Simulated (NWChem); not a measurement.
Atomisation of 1,3-cyclohexadiene (C$_{6}$H$_{8}$)

```xyz
14

C     -0.3815     1.3792    -0.1071
C     -0.1221     0.7230    -1.2658
C      0.1221    -0.7230    -1.2658
C      0.3815    -1.3792    -0.1071
C      0.4590    -0.6170     1.1949
C     -0.4590     0.6170     1.1949
H     -0.6051     2.4587    -0.1101
H     -0.1161     1.2635    -2.2260
H      0.1161    -1.2635    -2.2260
H      0.6051    -2.4587    -0.1101
H      1.5197    -0.2956     1.3470
H      0.2230    -1.2736     2.0574
H     -0.2230     1.2736     2.0574
H     -1.5197     0.2956     1.3470
```
Charge 0, spin multiplicity 1.

The numbers come from NWChem runs, not from measurements. All single points use one geometry, from PBE/def2-SVP, held to C2 symmetry and with no frequency check, so it may be a saddle point. It is one conformer; others weren't searched.

Basis set: def2-SVP. The atomisation energy is electronic alone: no zero-point, thermal, spin-orbit or counterpoise terms. No value is extrapolated to the basis-set limit. Free atoms are single determinants with multiplicities C 3, H 2. Correlated methods freeze the same cores in atoms and molecule, 6 orbitals in all.

Relative cost: rough, from shared machines, SCF included, HF = 1. Costs are the molecule's.

B3LYP has NWChem's definition, with VWN1-RPA local correlation. The stability of the SCF solutions was not checked. Open-shell Hartree-Fock references start from PBE0 orbitals; any time given for them includes that run.

```tsv
method	atomisation energy (kcal/mol)	relative cost
BHandHLYP	1445.1	under 3
HF	___	1
LDA (SVWN5)	1709.0	under 3
PBE	1529.0	under 3
r2SCAN	1495.4	under 3
BP86	1531.2	under 3
MP2	___	under 3
B3LYP	1480.0	under 3
PBE0	1506.9	under 3
```

Task: What belongs in the gaps?

Result: 
- HF, atomisation energy (kcal/mol): 1126.9
- MP2, atomisation energy (kcal/mol): 1444.3
